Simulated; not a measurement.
# RuAs (zincblende): from the first guess to the electronic structure, part 2 of 2

Task: find the zero-pressure cell of RuAs (zincblende) and describe its electrons. The start comes from a prototype table, not from a measured structure.

DFT r²SCAN, scalar-relativistic, plane waves, PAW (the target; the first runs use scalar-relativistic PBE). Earlier steps stand in the parts before.

### 10 Bands and density of states at the final cell

The input, input.yaml:

```yaml
crystal:
  lattice:
    - [0.0, 2.7149477228, 2.7149477228]
    - [2.7149477228, 0.0, 2.7149477228]
    - [2.7149477228, 2.7149477228, 0.0]
  atoms:
    - { symbol: Ru, position: [0.0, 0.0, 0.0] }
    - { symbol: As, position: [0.25, 0.25, 0.25] }
basis:
  ecutwfc: 500
  ecutrho_ratio: 4
kpoints:
  mp_grid: { grid: [10, 10, 10] }
  band_path:
    path:
      - [[0.0, 0.0, 0.0], [-0.5, -0.5, 0.0], [-0.375, -0.375, 0.25]]
      - [[-0.375, 0.0, 0.375], [0.0, 0.0, 0.0], [0.0, 0.0, 0.5], [-0.5, -0.25, 0.25], [-0.5, -0.5, 0.0]]
    npoints: 14
hamiltonian:
  xc: r2scan
scf:
  occupations: { method: gaussian, width: 0.05 }
  n_extra_bands: 11
output:
  forces: true
  stress: true
  eigenvalues: true
  populations: true
  dos: { projected: true, de: 0.02, nscf_kmesh: { grid: [15, 15, 15] } }
  bader: true
  write_density: true
  write_potential: true
  elf: true
  volumetric_format: npy
```

The run is started by

```
dft run input.yaml --threads 2 --pin off --max-ram 2662MiB --backend cpu --events-out ev --progress --plain --runs-dir out
```

What it wrote:

```text
Warning: RAYON_NUM_THREADS=2 ignored (pool sized by the plan → 2); use --threads N
scf.n_extra_bands = 11 over 16 filled bands (N_el = 31.0): the run solves 27 bands
Engine: dft, aarch64-unknown-linux-gnu
Pseudopotentials: kind: paw
Pseudopotential: Ru, paw, valence charge 16, recommended cutoff 500 eV (meta_gga), Ru.paw
Pseudopotential: As, paw, valence charge 15, recommended cutoff 500 eV (meta_gga), As.paw
Functional definition: r2SCAN
  parameter k0 = 0.174
  parameter k1 = 0.065
  parameter a1 = 4.9479
  exchange = r2scan_x(k0 = k0, k1 = k1, a1 = a1)
  correlation = r2scan_c
Crystal: 2 atoms, lattice volume = 40.023 Å³
Basis set: ecut = 500 eV, 965 PW (Γ), exchange–correlation on 120×120×120 points (64 copies of the dense FFT grid, shifted against one another)
Bands: 27, of which v1, the nominal top of the filled ones, is band 16 counted from 1 (15 counted from 0)
Symmetry: 24 space group operations
Space group: F-43m (ITA 216), of the structure as read, at distance tolerance 3.4e-5 Å
k-points: 47 of 1000 (time reversal used)
Non-local potential: Ru, projectors of the file, l = 0: 3, l = 1: 2, l = 2: 2, l = 3: 1
Non-local potential: As, projectors of the file, l = 0: 2, l = 1: 2, l = 2: 3, l = 3: 1
PAW form: soft (Blöchl's): semilocal exchange-correlation on the pseudo side does not see the compensation charge
PAW frozen core: Ru, regenerated for the run's functional (the file was generated under x = pbe(κ = 0.804, μ = 0.2195149727645171), c = pbe(β = 0.06672455060314922))
PAW frozen core: As, regenerated for the run's functional (the file was generated under x = pbe(κ = 0.804, μ = 0.2195149727645171), c = pbe(β = 0.06672455060314922))
PAW one-centre angular grid: Ru, 590 points (default); XC on 160 Gauss nodes
PAW one-centre angular grid: As, 590 points (default); XC on 160 Gauss nodes
Initial density: superposition of atomic densities (neutral atoms: chi_scale 0, normalization atom), corrected by the library's trained network
Initial wavefunctions: pseudopotential atomic-orbital guess
Functional: x = r2scan, c = r2scan; τ floored in thin density (d = 2e-4 eV/Å³)
SCF iter   1: F=—  HF=-10755.157506 eV  |F-HF|=—  |Δ(HF+E_count)|=         —  Δρ=7.70e-3  dr2=1.09e-2  dr2_τ=2.46e-2  ethr=1.77e-3  ⟨swp⟩=6.0  Hψ=6118  notcnv=0  defer=32
preconditioner: auto → none  [insulator: Δε(μ)=0.109 eV  Ē_g=15.446 eV  σ=0.050 eV  W_gap=0.83  n_scr=14 (ndim 8)  ℏωp=21.2 eV  f_vac=0.016  D(μ)=0.89/eV (n_scr^D=0)  ε∞_Penn≈2.9]
SCF iter   2: F=—  HF=-10755.168185 eV  |F-HF|=—  |Δ(HF+E_count)|=   1.07e-2  Δρ=4.92e-3  dr2=1.01e-2  dr2_τ=9.09e-4  ethr=3.52e-5  ⟨swp⟩=2.0  Hψ=2675  notcnv=0  defer=227
SCF iter   3: F=—  HF=-10755.167548 eV  |F-HF|=—  |Δ(HF+E_count)|=   6.38e-4  Δρ=3.65e-3  dr2=3.99e-3  dr2_τ=4.80e-4  ethr=3.25e-5  ⟨swp⟩=2.0  Hψ=1587  notcnv=0  defer=227
SCF iter   4: F=—  HF=-10755.167280 eV  |F-HF|=—  |Δ(HF+E_count)|=   2.68e-4  Δρ=1.63e-3  dr2=5.82e-4  dr2_τ=2.09e-5  ethr=1.29e-5  ⟨swp⟩=1.1  Hψ=1050  notcnv=0  defer=227
SCF iter   5: F=—  HF=-10755.167303 eV  |F-HF|=—  |Δ(HF+E_count)|=   2.26e-5  Δρ=4.12e-4  dr2=3.93e-5  dr2_τ=1.92e-6  ethr=1.88e-6  ⟨swp⟩=2.3  Hψ=1768  notcnv=0  defer=227
SCF iter   6: F=—  HF=-10755.167306 eV  |F-HF|=—  |Δ(HF+E_count)|=   3.26e-6  Δρ=6.18e-5  dr2=4.25e-7  dr2_τ=4.69e-8  ethr=1.27e-7  ⟨swp⟩=2.7  Hψ=1588  notcnv=0  defer=227
SCF iter   7: F=-10755.167306 eV  HF=-10755.167306 eV  |F-HF|=4.32e-9  |Δ(HF+E_count)|=   3.88e-7  Δρ=7.81e-6  dr2=9.96e-9  dr2_τ=1.68e-9  ethr=3.23e-10  ⟨swp⟩=13.1  Hψ=9026  notcnv=0
SCF 1 converged in 7 iterations: F = -10755.167306 eV  dr2 = 9.96e-9
NSCF: frozen V_eff on 86 k-points
NSCF: frozen V_eff on 120 k-points
SCF converged after 7 iterations
Free energy (F): -10755.167306 eV
Harris-Foulkes:  -10755.167306 eV  (|F-HF|=4.32e-9)
Internal energy: -10755.166290 eV  (E = F + TS)
E sigma→0 (E₀):  -10755.166798 eV
Entropy (-TS):   -0.001016 eV (-0.508 meV/atom)
Fermi energy:    12.462834 eV
--- Per-component energies (eV) ---
  E_band       = -439.820533
  E_kinetic    = 620.769465
  E_local      = -3661.435286  (includes V_loc(G=0)·N_el)
  E_nonlocal   = -322.490257
  E_hartree    = 1631.839788
  E_xc         = -257.861153
  E_vxc        = -350.498559  (∫ρ·V_xc dr)
  E_paw        = -5329.656117  (= ΣΔE_a)
  E_vpaw       = -13.093661  (= ΣTr[D̂ρ^β])
  E_aug_tail   = 0.000089  (compensation charges beyond the density's cutoff)
  E_vtau       = 23.251534  (kinetic-family band-sum trace: ∫τ·v_τ [+ j·A + Jᵃ·Aᵃ] dr)
  E_ewald      = -3434.564456
  E_core_change = -1.768363  (= ΣΔE_core)
  E_smearing   = -0.001016  (= −TS)
  E_closure    = 0.000000  (closes the sum)
  Σ components = -10755.167306   (vs F -10755.167306, Δ=0.00e0)
--- Forces (eV/Å), atoms counted from 1 ---
  atom   1  Ru     0.00000000     0.00000000    -0.00000000
  atom   2  As    -0.00000000     0.00000000     0.00000000
  max |Σ_I F_I| component: 4.39e-17 eV/Å
--- Stress (GPa, compression-positive) ---
        0.000928       0.000000       0.000000
        0.000000       0.000928      -0.000000
        0.000000      -0.000000       0.000928
  P = ⅓ Tr σ = 0.0009 GPa (0.009 kbar)
--- Band table (eV; the first three rows and the last of 47) ---
  k-point 0: bands = ["-61.8033", "-31.1103", "-31.1103", "-31.1103", "-23.8169", "-23.8169", "-23.8169", "-23.8162", "-23.8162", "-0.2718", "8.1650", "8.1650", "8.1650", "10.9894", "10.9894", "17.0068", "18.2888", "18.2888", "18.2888", "21.5833", "21.5833", "21.5833", "26.5314", "27.5037", "27.5037", "27.5037", "28.5465"]
  k-point 1: bands = ["-61.8031", "-31.1124", "-31.1105", "-31.1105", "-23.8185", "-23.8183", "-23.8183", "-23.8151", "-23.8151", "-0.1705", "8.0715", "8.2183", "8.2183", "10.9660", "10.9660", "16.7603", "18.0763", "18.0763", "18.0899", "21.4626", "21.7993", "21.7993", "26.5250", "26.8001", "26.8001", "28.3476", "29.5857"]
  k-point 2: bands = ["-61.8027", "-31.1180", "-31.1112", "-31.1112", "-23.8226", "-23.8200", "-23.8200", "-23.8142", "-23.8142", "0.1054", "7.8721", "8.3480", "8.3480", "10.9444", "10.9444", "15.4002", "17.5142", "17.5142", "18.4669", "21.3421", "22.2568", "22.2568", "26.3411", "26.3411", "26.6227", "30.3659", "31.1129"]
  k-point 46: bands = ["-61.8009", "-31.1280", "-31.1221", "-31.1169", "-23.8328", "-23.8269", "-23.8267", "-23.8141", "-23.8125", "1.3171", "7.6560", "8.8522", "9.7175", "10.9022", "11.0619", "11.8587", "12.8800", "14.2186", "20.8774", "22.2966", "23.2176", "24.3297", "29.0724", "29.4651", "30.2634", "30.5153", "31.4529"]
--- Löwdin populations: 2 sites ---
  site symbol       q [e]
     0     Ru     15.9887
     1     As     14.8869
  spilling = 0.004010 (of n_electrons = 31.000000)
--- Bader charges: 2 sites ---
  site symbol  charge [e]  shift [e]
     0     Ru     -0.0030     0.0010
     1     As      0.0030     0.0010
  estimated error of the sums over rays = 4.8e-4 e
```

Run time: 29 s. Hardware: 2 threads of Arm Neoverse V1, shared host; peak memory 0.46 GiB.

Result: volume 20.012 Å³/atom, pressure 0.00 GPa, metallic.

From the band file, the three levels under and over the Fermi level at the path's corners (eV, zero at the Fermi level):

| point | filled | empty |
| --- | --- | --- |
| Γ | -4.30 -1.47 -1.47 | 4.54 5.83 5.83 |
| X | -1.66 -0.90 -0.10 | 0.59 0.59 6.99 |
| U | -2.06 -1.24 -0.28 | 0.85 1.73 |
| K | -2.06 -1.24 -0.28 | 0.85 1.73 |
| L | -1.17 -1.17 -0.56 | 3.37 3.37 6.11 |
| W | -1.55 -1.44 -0.61 | 0.40 1.82 |


Bands that cross the Fermi level on the path (counted from 0), with the number of crossings: 15: 3.

The density of states, summed over windows 1 eV wide (Fermi level at zero):

| from | to | total | Ru 4d | As 4p |
| --- | --- | --- | --- | --- |
| -7 | -6 | 0.00 | 0.00 | 0.00 |
| -6 | -5 | 0.32 | 0.12 | 0.17 |
| -5 | -4 | 2.08 | 0.83 | 1.10 |
| -4 | -3 | 3.16 | 1.66 | 1.39 |
| -3 | -2 | 0.44 | 0.21 | 0.22 |
| -2 | -1 | 3.91 | 3.64 | 0.15 |
| -1 | 0 | 1.02 | 0.75 | 0.14 |
| 0 | 1 | 0.98 | 0.59 | 0.26 |
| 1 | 2 | 1.21 | 0.62 | 0.46 |
| 2 | 3 | 1.32 | 0.57 | 0.62 |
| 3 | 4 | 0.96 | 0.36 | 0.50 |
| 4 | 5 | 0.45 | 0.15 | 0.23 |
| 5 | 6 | 0.16 | 0.05 | 0.09 |

The projection uses the shells of the potentials' files: it has no valence p orbitals on Ru, so such weight is missing from the shares.

Axes a, b and c in the maps are those of this run's conventional cell (a, b, c = 5.430, 5.430, 5.430 Å).

Density in a lattice plane of the grid's cell (edges 5.43 and 5.43 Å, at 0.000 of the third edge), which holds Ru.

Values in e/Å³, 12 rows by 12 columns:
```
 7.42  4.06  0.74  0.20  0.09  0.05  0.04  0.05  0.09  0.20  0.74  4.06
 1.34  0.74  0.32  0.20  0.13  0.09  0.08  0.09  0.13  0.20  0.32  0.74
 0.21  0.20  0.20  0.20  0.20  0.20  0.21  0.20  0.20  0.21  0.20  0.20
 0.08  0.09  0.13  0.20  0.32  0.74  1.34  0.74  0.32  0.20  0.13  0.09
 0.04  0.05  0.09  0.20  0.74  4.06  7.41  4.06  0.74  0.20  0.09  0.05
 0.03  0.04  0.08  0.21  1.34  7.42 10.08  7.41  1.34  0.21  0.08  0.04
 0.04  0.05  0.09  0.20  0.74  4.06  7.42  4.06  0.74  0.20  0.09  0.05
 0.08  0.09  0.13  0.20  0.32  0.74  1.34  0.74  0.32  0.20  0.13  0.09
 0.21  0.20  0.20  0.21  0.20  0.20  0.21  0.20  0.20  0.20  0.20  0.20
 1.34  0.74  0.32  0.20  0.13  0.09  0.08  0.09  0.13  0.20  0.32  0.74
 7.41  4.06  0.74  0.20  0.09  0.05  0.04  0.05  0.09  0.20  0.74  4.06
10.08  7.41  1.34  0.21  0.08  0.04  0.03  0.04  0.08  0.21  1.34  7.42
```
Columns run along the first of these edges and rows up along the second, over one cell in 12 and 12 even steps from the bottom left corner. Atoms in the plane (fractional): Ru at (0.00, 0.00), Ru at (0.50, 0.50).

ELF in the same plane.

Values, 12 rows by 12 columns:
```
0.66 0.61 0.32 0.27 0.18 0.07 0.03 0.07 0.18 0.27 0.32 0.61
0.49 0.32 0.28 0.40 0.32 0.18 0.13 0.18 0.32 0.40 0.28 0.32
0.25 0.27 0.40 0.48 0.40 0.27 0.25 0.27 0.40 0.48 0.40 0.27
0.13 0.18 0.32 0.40 0.28 0.32 0.49 0.32 0.28 0.40 0.32 0.18
0.03 0.07 0.18 0.27 0.32 0.61 0.66 0.61 0.32 0.27 0.18 0.07
0.01 0.03 0.13 0.25 0.49 0.66 0.15 0.66 0.49 0.25 0.13 0.03
0.03 0.07 0.18 0.27 0.32 0.61 0.66 0.61 0.32 0.27 0.18 0.07
0.13 0.18 0.32 0.40 0.28 0.32 0.49 0.32 0.28 0.40 0.32 0.18
0.25 0.27 0.40 0.48 0.40 0.27 0.25 0.27 0.40 0.48 0.40 0.27
0.49 0.32 0.28 0.40 0.32 0.18 0.13 0.18 0.32 0.40 0.28 0.32
0.66 0.61 0.32 0.27 0.18 0.07 0.03 0.07 0.18 0.27 0.32 0.61
0.15 0.66 0.49 0.25 0.13 0.03 0.01 0.03 0.13 0.25 0.49 0.66
```
Columns run along the first of these edges and rows up along the second, over one cell in 12 and 12 even steps from the bottom left corner. Atoms in the plane (fractional): Ru at (0.00, 0.00), Ru at (0.50, 0.50).

Both are smooth fields of the valence electrons: close to the nuclei they are not physical.

Outside the cores ELF peaks at 0.67 on the As–Ru line, 0.9 Å from As.

ELF in the plane through atom 1 (Ru) and two of its nearest As neighbours, 7.2 Å on a side, that atom in the middle and its first bond to the right.

Values, 10 rows by 13 columns:
```
0.66 0.51 0.23 0.16 0.30 0.40 0.31 0.14 0.09 0.16 0.30 0.46 0.24
0.49 0.66 0.43 0.54 0.54 0.48 0.58 0.30 0.04 0.06 0.13 0.13 0.09
0.65 0.48 0.47 0.60 0.34 0.19 0.58 0.35 0.04 0.02 0.06 0.09 0.10
0.29 0.20 0.13 0.41 0.59 0.61 0.42 0.27 0.23 0.40 0.51 0.47 0.22
0.10 0.11 0.10 0.12 0.13 0.54 0.60 0.58 0.49 0.53 0.27 0.55 0.43
0.12 0.12 0.10 0.10 0.13 0.59 0.63 0.54 0.48 0.53 0.26 0.57 0.44
0.57 0.46 0.15 0.07 0.16 0.24 0.14 0.09 0.25 0.49 0.49 0.36 0.31
0.26 0.55 0.23 0.02 0.03 0.07 0.09 0.09 0.10 0.10 0.50 0.47 0.62
0.55 0.58 0.23 0.06 0.12 0.20 0.19 0.11 0.10 0.14 0.42 0.69 0.52
0.33 0.46 0.31 0.47 0.56 0.59 0.56 0.25 0.06 0.09 0.19 0.14 0.09
```
Atoms in the plane (Å from the middle): Ru (-3.1, 2.2), As (-0.8, 2.2), Ru (0.0, 0.0), As (2.4, 0.0), Ru (3.1, -2.2).

### 11 Outcome

This closing draws on all 2 parts. Changes of volume or cell count from the first structure of part 1.

| quantity | value |
| --- | --- |
| space group | F-43m (No. 216) |
| conventional cell | a = 5.430 Å, b = 5.430 Å, c = 5.430 Å, α = 90.00°, β = 90.00°, γ = 90.00° |
| volume | 20.012 Å³/atom |
| pressure | 0.00 GPa |
| gap | none (metal) |
| states at the Fermi level | about 1.3 (mean within 0.5 eV; 0.94 at the level itself) per eV per cell |
| Bader charges | Ru -0.00; As +0.00 e |
| highest ELF outside the cores | 0.67, about 0.9 Å from As |

In words: From the first run shown, the volume went from 15.43 to 20.01 Å³/atom (+29.7 %) in 7 runs, where the pressure is zero within 0.01 GPa. There is no gap at this level of theory; the largest share of the states at the Fermi level is Ru 4d (67 % of the projected weight, then As 4p with 24 %). The Bader charges are near zero.
